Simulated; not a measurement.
# EuCl3: a trial structure relaxed, part 3 of 3

Aim: relax a trial structure of EuCl3 and see where it ends.

DFT PBE, scalar-relativistic, plane waves, PAW. Earlier steps stand in the parts before.

### Step 4. Full relaxation

The end of the coarse run is made exact in the group found at a tolerance of 0.06 Å and reduced to its primitive cell.

Input file input.yaml:

```yaml
crystal:
  lattice:
    - [4.5231031815, 0.0, 0.0]
    - [0.0, 4.5231031815, 0.0]
    - [0.0, 0.0, 4.5231031815]
  atoms:
    - { symbol: Eu, position: [0.0, 0.0, 0.0], spin: 7.26 }
    - { symbol: Cl, position: [0.0, 0.5, 0.5], spin: -0.23 }
    - { symbol: Cl, position: [0.5, 0.0, 0.5], spin: -0.23 }
    - { symbol: Cl, position: [0.5, 0.5, 0.0], spin: -0.23 }
basis:
  ecutwfc: 420
kpoints:
  mp_grid: { grid: [10, 10, 10] }
hamiltonian:
  xc: pbe
scf:
  occupations: { method: gaussian, width: 0.1 }
output:
  forces: true
  stress: true
  eigenvalues: true
  populations: true
  write_density: true
  write_potential: true
  elf: true
  volumetric_format: npy
magnetization:
  spin_polarized: true
relax:
  adjacent_minimum: "off"
  f_tol: 0.01
  max_steps: 80
  cell: { stress_tol: 0.05 }
```

Command:

```bash
$ dft run input.yaml --threads 1 --pin off --max-ram 2048MiB --backend cpu --events-out ev --progress --plain --runs-dir out
```

Log:

```text
Warning: where an SCF of this run starts from atoms to list the orders of its open shells, Eu (site 0, from 0) starts with 6.32 μB on its 4f shell and 0.68 μB on its 5d shell, in the place of the 7.26 μB that the deck gives it: its open shells can hold no more by Hund's first rule. To start from spheres of the given moment, type scf.initial_density.shell_occupations: []
Warning: RAYON_NUM_THREADS=1 ignored (pool sized by the plan → 1); use --threads N
Eu: projections on atomic orbitals take those of the free atom [Kr 4d10] 4f7 5s2 5p6 5d0 6s2, of charge +0.00 (hamiltonian.pseudopotentials.projection_atoms); the dataset's partial waves leave at most 1.0e-3 of an orbital's norm unspanned inside its sphere
Engine: dft, aarch64-unknown-linux-gnu
Pseudopotentials: kind: paw
Pseudopotential: Eu, paw, valence charge 17, recommended cutoff 420 eV (normal), Eu.paw
Pseudopotential: Cl, paw, valence charge 7, recommended cutoff 420 eV (normal), Cl.paw
Functional definition: PBE
  parameter kappa = 0.804
  parameter beta = 0.06672455060314922
  exchange = pbe_x(kappa = kappa, mu = beta*pi^2/3)
  correlation = pbe_c(beta = beta)
Crystal: 4 atoms, lattice volume = 92.536 Å³
Basis set: ecut = 420 eV, 1839 PW (Γ), exchange–correlation on 64×64×64 points (8 copies of the dense FFT grid, shifted against one another)
Bands: 28, of which v1, the nominal top of the filled ones, is band 19 counted from 1 (18 counted from 0)
Symmetry: 48 space group operations
Space group: Pm-3m (ITA 221), of the structure as read, at distance tolerance 4.5e-5 Å
Magnetic group: BNS 221.92 (UNI 1594), of the structure as read, at distance tolerance 4.5e-5 Å
k-points: 56 of 1000
Non-local potential: Eu, projectors of the file, l = 0: 3, l = 1: 2, l = 2: 2, l = 3: 3
Non-local potential: Cl, projectors of the file, l = 0: 2, l = 1: 2, l = 2: 2
PAW form: soft (Blöchl's): semilocal exchange-correlation on the pseudo side does not see the compensation charge
PAW one-centre angular grid: Eu, 590 points (default); XC on 64 Gauss nodes
PAW one-centre angular grid: Cl, 110 points (default); XC on 64 Gauss nodes
Initial density: superposition of atomic densities (chi_scale 0.1, normalization cell)
Starting moments: Σ|m| = 7.95 μB on 4 of 4 sites
Initial wavefunctions: pseudopotential atomic-orbital guess
Functional: x = pbe(κ = 0.804, μ = 0.2195149727645171), c = pbe(β = 0.06672455060314922)
iter 1 solved again at ethr=3.05e-3 eV; its pass at ethr=3.10e-3 eV (dr2=1.16e0 eV) is discarded
SCF iter   1: F=—  HF=-12009.322039 eV  |F-HF|=—  |Δ(HF+E_count)|=         —  Δρ=2.69e-2 (↑2.69e-2 ↓1.66e-2)  dr2=1.16e0  dr2_m=2.80e-1  M=6.014 μB ∫|m|=7.029 μB  β_m=0.30  ethr=3.05e-3  ⟨swp⟩=1.0  Hψ=17308  notcnv=0
Mixer restart at iter 1: flushing history
preconditioner: auto → Kerker (q_TF=auto, 2.352 Å⁻¹)  [metal: Δε(μ)=0.002 eV  Ē_g=11.175 eV  σ=0.100 eV  W_gap=0.01  n_scr=18 (ndim 8)  ℏωp=23.2 eV  f_vac=0.000  D(μ)=11.66/eV (n_scr^D=170)]
spin=Collinear: Kerker preconditioning applied to the charge; magnetization (m = ρ↑ − ρ↓) channel mixes plain (no charge-response kernel on spin).
SCF iter   2: F=—  HF=-12010.286769 eV  |F-HF|=—  |Δ(HF+E_count)|=   9.65e-1  Δρ=1.82e-2 (↑1.82e-2 ↓1.24e-2)  dr2=8.35e-1  dr2_m=1.21e-1  M=6.012 μB ∫|m|=7.002 μB  β_m=0.61  ethr=3.04e-3  ⟨swp⟩=1.5  Hψ=3762  notcnv=0
SCF iter   3: F=—  HF=-12011.070617 eV  |F-HF|=—  |Δ(HF+E_count)|=   7.84e-1  Δρ=1.01e-2 (↑1.01e-2 ↓4.11e-3)  dr2=1.49e-1  dr2_m=2.31e-2  M=6.025 μB ∫|m|=7.071 μB  β_m=0.59  ethr=2.20e-3  ⟨swp⟩=3.4  Hψ=6287  notcnv=0  defer=52
SCF iter   4: F=—  HF=-12011.043318 eV  |F-HF|=—  |Δ(HF+E_count)|=         —  Δρ=5.01e-3 (↑5.01e-3 ↓2.78e-3)  dr2=3.54e-2  dr2_m=4.51e-3  M=6.010 μB ∫|m|=7.164 μB  β_m=0.59  ethr=3.92e-4  ⟨swp⟩=2.5  Hψ=6130  notcnv=0  defer=106
Mixer restart at iter 4: flushing history
SCF iter   5: F=—  HF=-12011.126314 eV  |F-HF|=—  |Δ(HF+E_count)|=   8.30e-2  Δρ=4.17e-3 (↑4.17e-3 ↓1.41e-3)  dr2=2.24e-2  dr2_m=3.05e-3  M=6.009 μB ∫|m|=7.228 μB  β_m=0.75  ethr=9.33e-5  ⟨swp⟩=2.8  Hψ=5666  notcnv=0  defer=116
SCF iter   6: F=—  HF=-12011.186681 eV  |F-HF|=—  |Δ(HF+E_count)|=   6.04e-2  Δρ=2.84e-3 (↑2.84e-3 ↓6.35e-4)  dr2=1.70e-2  dr2_m=1.38e-3  M=6.004 μB ∫|m|=7.339 μB  β_m=0.90  ethr=5.89e-5  ⟨swp⟩=2.1  Hψ=6602  notcnv=0  defer=173
SCF iter   7: F=—  HF=-12011.195858 eV  |F-HF|=—  |Δ(HF+E_count)|=   9.18e-3  Δρ=2.70e-3 (↑2.70e-3 ↓4.93e-4)  dr2=4.62e-3  dr2_m=1.49e-3  M=6.002 μB ∫|m|=7.368 μB  β_m=0.66  ethr=4.46e-5  ⟨swp⟩=2.7  Hψ=6556  notcnv=0  defer=214
SCF iter   8: F=—  HF=-12011.193283 eV  |F-HF|=—  |Δ(HF+E_count)|=   2.58e-3  Δρ=3.20e-4 (↑3.20e-4 ↓2.49e-4)  dr2=5.20e-4  dr2_m=1.64e-5  M=6.002 μB ∫|m|=7.369 μB  β_m=0.82  ethr=1.21e-5  ⟨swp⟩=2.0  Hψ=6277  notcnv=0  defer=224
SCF iter   9: F=—  HF=-12011.193390 eV  |F-HF|=—  |Δ(HF+E_count)|=   1.07e-4  Δρ=9.22e-5 (↑9.22e-5 ↓5.55e-5)  dr2=2.10e-5  dr2_m=1.34e-6  M=6.002 μB ∫|m|=7.363 μB  β_m=0.91  ethr=1.37e-6  ⟨swp⟩=2.7  Hψ=5083  notcnv=0  defer=224
SCF iter  10: F=—  HF=-12011.193382 eV  |F-HF|=—  |Δ(HF+E_count)|=   8.07e-6  Δρ=2.90e-5 (↑2.90e-5 ↓1.40e-5)  dr2=1.01e-6  dr2_m=1.78e-7  M=6.002 μB ∫|m|=7.362 μB  β_m=0.96  ethr=5.53e-8  ⟨swp⟩=2.0  Hψ=5150  notcnv=0  defer=224
SCF iter  11: F=—  HF=-12011.193385 eV  |F-HF|=—  |Δ(HF+E_count)|=   2.43e-6  Δρ=1.30e-5 (↑1.30e-5 ↓4.04e-6)  dr2=2.46e-7  dr2_m=3.20e-8  M=6.002 μB ∫|m|=7.362 μB  β_m=0.98  ethr=2.65e-9  ⟨swp⟩=2.0  Hψ=5113  notcnv=0  defer=224
SCF iter  12: F=—  HF=-12011.193385 eV  |F-HF|=—  |Δ(HF+E_count)|=   2.66e-7  Δρ=3.79e-6 (↑3.79e-6 ↓1.48e-6)  dr2=1.53e-8  dr2_m=3.53e-9  M=6.002 μB ∫|m|=7.362 μB  β_m=0.99  ethr=6.47e-10  ⟨swp⟩=2.0  Hψ=5298  notcnv=0  defer=224
SCF iter  13: F=—  HF=-12011.193385 eV  |F-HF|=—  |Δ(HF+E_count)|=   2.85e-8  Δρ=1.44e-6 (↑1.44e-6 ↓3.76e-7)  dr2=2.13e-9  dr2_m=4.38e-10  M=6.002 μB ∫|m|=7.362 μB  β_m=0.99  ethr=4.02e-11  ⟨swp⟩=2.0  Hψ=5095  notcnv=0  defer=224
SCF iter  14: F=-12011.193385 eV  HF=-12011.193385 eV  |F-HF|=3.40e-8  |Δ(HF+E_count)|=   3.75e-9  Δρ=5.50e-6 (↑5.50e-6 ↓9.02e-8)  dr2=3.41e-8  dr2_m=6.37e-9  M=6.002 μB ∫|m|=7.362 μB  ethr=5.60e-12  ⟨swp⟩=11.5  Hψ=19929  notcnv=0
the search or the solves at the SCF's close seem to have found levels that the self-consistency loop had missed (the run counts 1). By its estimate they hold under 1e-12 electrons; where the run keeps them, the occupations were computed again with them
SCF 1 converged in 14 iterations: F = -12011.193385 eV  dr2 = 3.41e-8
relax step   1: F+E_penalty+E_count = -12011.19338500 eV  Δ(F+E_penalty+E_count) = +0.000e0 eV  max|allowed force component| = 7.165e-30 eV/Å  Δτ_max = 0.0000 Å  P = -0.181 GPa  Ω = 92.536 Å³  (14 SCF iters, dr2 threshold 1.00e-7 eV, accepted)
[... 18 lines left out ...]
relax step   2: F+E_penalty+E_count = -12011.19369215 eV  Δ(F+E_penalty+E_count) = -3.071e-4 eV  max|allowed force component| = 2.539e-30 eV/Å  Δτ_max = 0.0000 Å  P = +0.004 GPa  Ω = 92.129 Å³  energy of the carried Pulay correction = +8.209e-5 eV  (9 SCF iters, dr2 threshold 8.18e-8 eV, accepted)
[... 13 lines left out ...]
relax step   3: F+E_penalty+E_count = -12011.19361835 eV  Δ(F+E_penalty+E_count) = +7.380e-5 eV  max|allowed force component| = 2.342e-30 eV/Å  Δτ_max = 0.0000 Å  P = +0.004 GPa  Ω = 92.129 Å³  stress off target by 4.14e-3 GPa  SCF on the basis re-selected at this cell (its energy is not comparable with the rows above)  (8 SCF iters)
basis re-selected at this cell: Δ(F+E_penalty+E_count) = +7.380e-5 eV, ΔP = -0.000 GPa vs the last step (what re-selecting the basis moved, of the pressure what is left beyond the Pulay correction that the steps carried, after the strain that the cell walked since its last selection, with what the two solves' SCF thresholds leave and, on support functions, any second-order correction that the steps lacked; it is no measure of the basis error at this ecutwfc). This SCF's stress stands 4.14e-3 GPa from its target on what of the cell is left free (relax.cell.stress_tol is 5.00e-2 GPa) and its largest allowed force component is 2.34e-30 eV/Å (relax.f_tol is 1.00e-2 eV/Å): within both
SCF converged after 8 iterations
Magnetization: 6.0026 μB (22.0013 up, 15.9987 down)
Absolute magnetization: 7.3583 μB (∫|ρ↑−ρ↓|, with the PAW one-centre terms)
Spin contamination: 0.6082 ħ² per cell (⟨S²⟩ above its minimum at these occupations)
Per-site moments (μB) at R_I (Å): [(6.600691239817359, 1.3173702824745852), (-0.22054427108378732, 1.3173702824745852), (-0.22054427108378857, 1.3173702824745852), (-0.220544271083788, 1.3173702824745852)]
Free energy (F): -12011.193618 eV
Harris-Foulkes:  -12011.193618 eV  (|F-HF|=1.46e-11)
Internal energy: -12011.150238 eV  (E = F + TS)
E sigma→0 (E₀):  -12011.171928 eV
Entropy (-TS):   -0.043380 eV (-10.845 meV/atom)
Fermi energy:    6.709973 eV
--- Per-component energies (eV) ---
  E_band       = -57.721793
  E_kinetic    = 834.434538
  E_local      = -2588.799581  (includes V_loc(G=0)·N_el)
  E_nonlocal   = 551.448728
  E_hartree    = 960.585505
  E_xc         = -500.044110
  E_vxc        = -570.730252  (∫ρ·V_xc dr)
  E_paw        = -8360.700062  (= ΣΔE_a)
  E_vpaw       = -205.246311  (= ΣTr[D̂ρ^β])
  E_aug_tail   = 0.000272  (compensation charges beyond the density's cutoff)
  E_ewald      = -2908.075528
  E_smearing   = -0.043380  (= −TS)
  E_closure    = -0.000000  (closes the sum)
  Σ components = -12011.193618   (vs F -12011.193618, Δ=0.00e0)
--- Forces (eV/Å), atoms counted from 1 ---
  atom   1  Eu    -0.00000000    -0.00000000     0.00000000
  atom   2  Cl    -0.00000000    -0.00000000     0.00000000
  atom   3  Cl     0.00000000    -0.00000000    -0.00000000
  atom   4  Cl    -0.00000000    -0.00000000    -0.00000000
  max |Σ_I F_I| component: 3.52e-30 eV/Å
--- Stress (GPa, compression-positive) ---
        0.004140      -0.000000       0.000000
       -0.000000       0.004140       0.000000
        0.000000       0.000000       0.004140
  P = ⅓ Tr σ = 0.0041 GPa (0.041 kbar)
--- Band table (eV; the first three rows and the last of 112) ---
  k-point 0 ↑: bands = ["-34.3988", "-12.9657", "-12.9657", "-12.9657", "-8.0186", "-6.4561", "-6.4561", "3.2560", "3.2560", "3.2560", "4.9505", "4.9505", "4.9505", "6.3830", "6.4586", "6.4586", "6.4586", "6.7106", "6.7106", "6.7106", "6.7460", "6.7460", "6.7460", "9.3684", "9.3684", "10.1708", "10.4632", "10.4632"]
[... 3 lines left out ...]
--- Relaxed structure (2 steps of the walk, 2 accepted, 1 SCFs on fresh bases) ---
  F+E_penalty+E_count = -12011.19361835 eV   max|allowed force component| = 2.342e-30 eV/Å   (the final SCF, on the basis selected at the relaxed cell)
  cell:  # Å, volume = 92.1291 Å³
    - [4.5164676851947485, -3.1597288150103094e-35, 0.0]
    - [-3.1597288150103094e-35, 4.5164676851947485, -8.024708101613482e-36]
    - [0.0, -8.024708101613482e-36, 4.5164676851947485]
  atoms:
    - { symbol: Eu, position: [-2.1622573278547332e-36, 2.4949123013708463e-37, 1.3860623896504702e-37] }
    - { symbol: Cl, position: [2.0513723366826957e-36, 0.5, 0.5] }
    - { symbol: Cl, position: [0.5, 1.3860623896504716e-37, 0.5] }
    - { symbol: Cl, position: [0.5, 0.5, 2.7721247793009366e-38] }
--- Löwdin populations: 4 sites ---
  site symbol       q [e]    m [muB]
     0     Eu     16.3096     6.6795
     1     Cl      7.1985    -0.2325
     2     Cl      7.1985    -0.2325
     3     Cl      7.1985    -0.2325
  spilling = 0.002498 (of n_electrons = 38.000000)
```

It took 2.4 min on 1 thread of Arm Neoverse N1, shared host; peak memory 0.52 GiB.

Relaxation path:

```csv
step,energy from step 1 (eV/cell),largest force component (eV/Å),pressure (GPa),volume (Å³)
1,0.0000,0.0000,-0.18,92.54
2,-0.0003,0.0000,0.00,92.13
3,-0.0002,0.0000,0.00,92.13
```

Step 1 is the start. Step 3 repeats the geometry before it on a plane-wave basis chosen anew for that cell, so its energy need not be comparable with the rows above.

|  | before | after | change |
| --- | --- | --- | --- |
| a (Å) | 4.523 | 4.516 | -0.1 % |
| b (Å) | 4.523 | 4.516 | -0.1 % |
| c (Å) | 4.523 | 4.516 | -0.1 % |
| volume (Å³/atom) | 23.13 | 23.03 | -0.4 % |
| shortest distance (Å) | 3.198 | 3.194 | -0.1 % |
| space group (0.01 Å) | Pm-3m | Pm-3m | same |

Forces and stress were held to the start's 48 operations: a distortion of lower symmetry was not tested.

By site:

| atom | moment in the atom's sphere (μB) | Löwdin electrons |
| --- | --- | --- |
| Eu1 | 6.60 | 16.31 |
| Cl2 | -0.22 | 7.20 |
| Cl3 | -0.22 | 7.20 |
| Cl4 | -0.22 | 7.20 |

Density in a lattice plane of the grid's cell (edges 4.52 and 4.52 Å, at 0.000 of the third edge), which holds Eu and Cl.

Values in e/Å³, 12 rows by 12 columns:
```
 8.74  5.36  1.61  0.30  0.07  0.04  0.04  0.04  0.07  0.30  1.61  5.36
 2.43  1.61  0.56  0.15  0.08  0.09  0.10  0.09  0.08  0.15  0.56  1.61
 0.42  0.30  0.15  0.11  0.18  0.29  0.36  0.29  0.18  0.11  0.15  0.30
 0.07  0.07  0.08  0.18  0.47  0.97  1.23  0.97  0.47  0.18  0.08  0.07
 0.03  0.04  0.09  0.29  0.97  1.67  1.40  1.67  0.97  0.29  0.09  0.04
 0.03  0.04  0.10  0.36  1.23  1.40  0.10  1.40  1.23  0.36  0.10  0.04
 0.03  0.04  0.09  0.29  0.97  1.67  1.40  1.67  0.97  0.29  0.09  0.04
 0.07  0.07  0.08  0.18  0.47  0.97  1.23  0.97  0.47  0.18  0.08  0.07
 0.42  0.30  0.15  0.11  0.18  0.29  0.36  0.29  0.18  0.11  0.15  0.30
 2.43  1.61  0.56  0.15  0.08  0.09  0.10  0.09  0.08  0.15  0.56  1.61
 8.74  5.36  1.61  0.30  0.07  0.04  0.04  0.04  0.07  0.30  1.61  5.36
15.14  8.74  2.43  0.42  0.07  0.03  0.03  0.03  0.07  0.42  2.43  8.74
```
Columns run along the first of these edges and rows up along the second, over one cell in 12 and 12 even steps from the bottom left corner. Atoms in the plane (fractional): Eu at (1.00, 0.00), Cl at (0.50, 0.50).

ELF in the same plane.

Values, 12 rows by 12 columns:
```
0.48 0.75 0.75 0.31 0.04 0.03 0.04 0.03 0.04 0.31 0.75 0.75
0.78 0.75 0.49 0.10 0.08 0.24 0.31 0.24 0.08 0.10 0.49 0.75
0.43 0.31 0.10 0.11 0.49 0.72 0.75 0.72 0.49 0.11 0.10 0.31
0.05 0.04 0.08 0.49 0.81 0.86 0.86 0.86 0.81 0.49 0.08 0.04
0.02 0.03 0.24 0.72 0.86 0.80 0.65 0.80 0.86 0.72 0.24 0.03
0.02 0.04 0.31 0.75 0.86 0.65 0.28 0.65 0.86 0.75 0.31 0.04
0.02 0.03 0.24 0.72 0.86 0.80 0.65 0.80 0.86 0.72 0.24 0.03
0.05 0.04 0.08 0.49 0.81 0.86 0.86 0.86 0.81 0.49 0.08 0.04
0.43 0.31 0.10 0.11 0.49 0.72 0.75 0.72 0.49 0.11 0.10 0.31
0.78 0.75 0.49 0.10 0.08 0.24 0.31 0.24 0.08 0.10 0.49 0.75
0.48 0.75 0.75 0.31 0.04 0.03 0.04 0.03 0.04 0.31 0.75 0.75
0.00 0.48 0.78 0.43 0.05 0.02 0.02 0.02 0.05 0.43 0.78 0.48
```
Columns run along the first of these edges and rows up along the second, over one cell in 12 and 12 even steps from the bottom left corner. Atoms in the plane (fractional): Eu at (1.00, 0.00), Cl at (0.50, 0.50).

Both are smooth fields of the valence electrons: close to the nuclei they are not physical.

Spin density (up less down) in a lattice plane of the grid's cell (edges 4.52 and 4.52 Å, at 0.000 of the third edge), which holds Eu and Cl.

Values in e/Å³, 12 rows by 12 columns:
```
 7.15  2.94  0.34  0.04  0.01  0.00  0.00  0.00  0.01  0.04  0.34  2.94
 0.72  0.34  0.07  0.01  0.00  0.00  0.00  0.00  0.00  0.01  0.07  0.34
 0.06  0.04  0.01  0.00  0.00  0.00  0.00  0.00  0.00  0.00  0.01  0.04
 0.01  0.01  0.00  0.00  0.00 -0.01 -0.02 -0.01  0.00  0.00  0.00  0.01
 0.00  0.00  0.00  0.00 -0.01 -0.02 -0.02 -0.02 -0.01  0.00  0.00  0.00
 0.00  0.00  0.00  0.00 -0.02 -0.02  0.00 -0.02 -0.02  0.00  0.00  0.00
 0.00  0.00  0.00  0.00 -0.01 -0.02 -0.02 -0.02 -0.01  0.00  0.00  0.00
 0.01  0.01  0.00  0.00  0.00 -0.01 -0.02 -0.01  0.00  0.00  0.00  0.01
 0.06  0.04  0.01  0.00  0.00  0.00  0.00  0.00  0.00  0.00  0.01  0.04
 0.72  0.34  0.07  0.01  0.00  0.00  0.00  0.00  0.00  0.01  0.07  0.34
 7.15  2.94  0.34  0.04  0.01  0.00  0.00  0.00  0.01  0.04  0.34  2.94
17.38  7.15  0.72  0.06  0.01  0.00  0.00  0.00  0.01  0.06  0.72  7.15
```
Columns run along the first of these edges and rows up along the second, over one cell in 12 and 12 even steps from the bottom left corner. Atoms in the plane (fractional): Eu at (1.00, 0.00), Cl at (0.50, 0.50).

Maxima of ELF outside the ion cores: 0.88 in the shell around Cl, 0.8 Å from Cl.

### Step 5. A run with other settings

Input file input.yaml:

```yaml
crystal:
  lattice:
    - [4.5164676852, 0.0, 0.0]
    - [0.0, 4.5164676852, 0.0]
    - [0.0, 0.0, 4.5164676852]
  atoms:
    - { symbol: Eu, position: [0.0, 0.0, 0.0], spin: 7.26 }
    - { symbol: Cl, position: [0.0, 0.5, 0.5], spin: -0.23 }
    - { symbol: Cl, position: [0.5, 0.0, 0.5], spin: -0.23 }
    - { symbol: Cl, position: [0.5, 0.5, 0.0], spin: -0.23 }
basis:
  ecutwfc: 420
kpoints:
  mp_grid: { grid: [10, 10, 10] }
hamiltonian:
  xc: pbe
scf:
  occupations: { method: fermi_dirac, width: 0.3 }
  n_extra_bands: 0
  max_iter: 100
output:
  forces: true
  eigenvalues: true
  stress: true
magnetization:
  spin_polarized: true
```

Command:

```bash
$ dft run input.yaml --threads 1 --pin off --max-ram 2048MiB --backend cpu --events-out ev --progress --plain --runs-dir out
```

Log:

```text
Error: inconsistent input (scf.n_extra_bands): n_bands = 19 cannot host the net starting moment |Σ_I m_I| = 6.5700 μB: with N_el = 38 the majority spin channel must hold (N_el + |M|)/2 = 22.2850 electrons at no more than one per band — at least 23 bands (19 bands cap the reachable moment at 2·n_bands − N_el = 0.0000 μB); raise scf.n_extra_bands until at least 23 bands are solved (omitted, it auto-derives to 31)
```

Wall time 0.1 s (1 thread of Arm Neoverse N1, shared host); peak memory 0.073 GiB.

### Step 6. Why it ended so

The run ended at the input check. It says: «inconsistent input (scf.n_extra_bands): n_bands = 19 cannot host the net starting moment |Σ_I m_I| = 6.5700 μB: with N_el = 38 the majority spin channel must hold (N_el + |M|)/2 = 22.2850 electrons at no more than one per band ...»

Look at the input: scf.n_extra_bands is 0. The band count leaves no room above the highest filled state.

Fix: delete scf.n_extra_bands (the default then holds).

### Step 7. Results

This closing draws on all 3 parts. Changes of volume or cell count from the first structure of part 1.

| quantity | value |
| --- | --- |
| symmetry at the end (tolerance 0.05 Å) | space group Pm-3m (No. 221) |
| conventional cell | a = 4.516 Å, b = 4.516 Å, c = 4.516 Å, α = 90.00°, β = 90.00°, γ = 90.00° |
| volume | 23.03 Å³/atom |
| energy over the elements (uncorrected; H, N, O, F and Cl as molecules) | -1.59 eV/atom |
| gap on the mesh | none (metal) |
| total moment | 6.00 μB/cell |

**Reading.** The space group Pm-3m (No. 221) is kept, and the volume per atom shrinks by 18.7 % from the first guess. It lies below the elements, which doesn't yet make it stable: competing phases were not computed in this session. No finished test with a distortion of lower symmetry is shown, so the end may be a saddle point. Spin-orbit coupling is left out for Eu. The open f shell has no Hubbard U here, which places its levels poorly. Other magnetic orders were not searched.
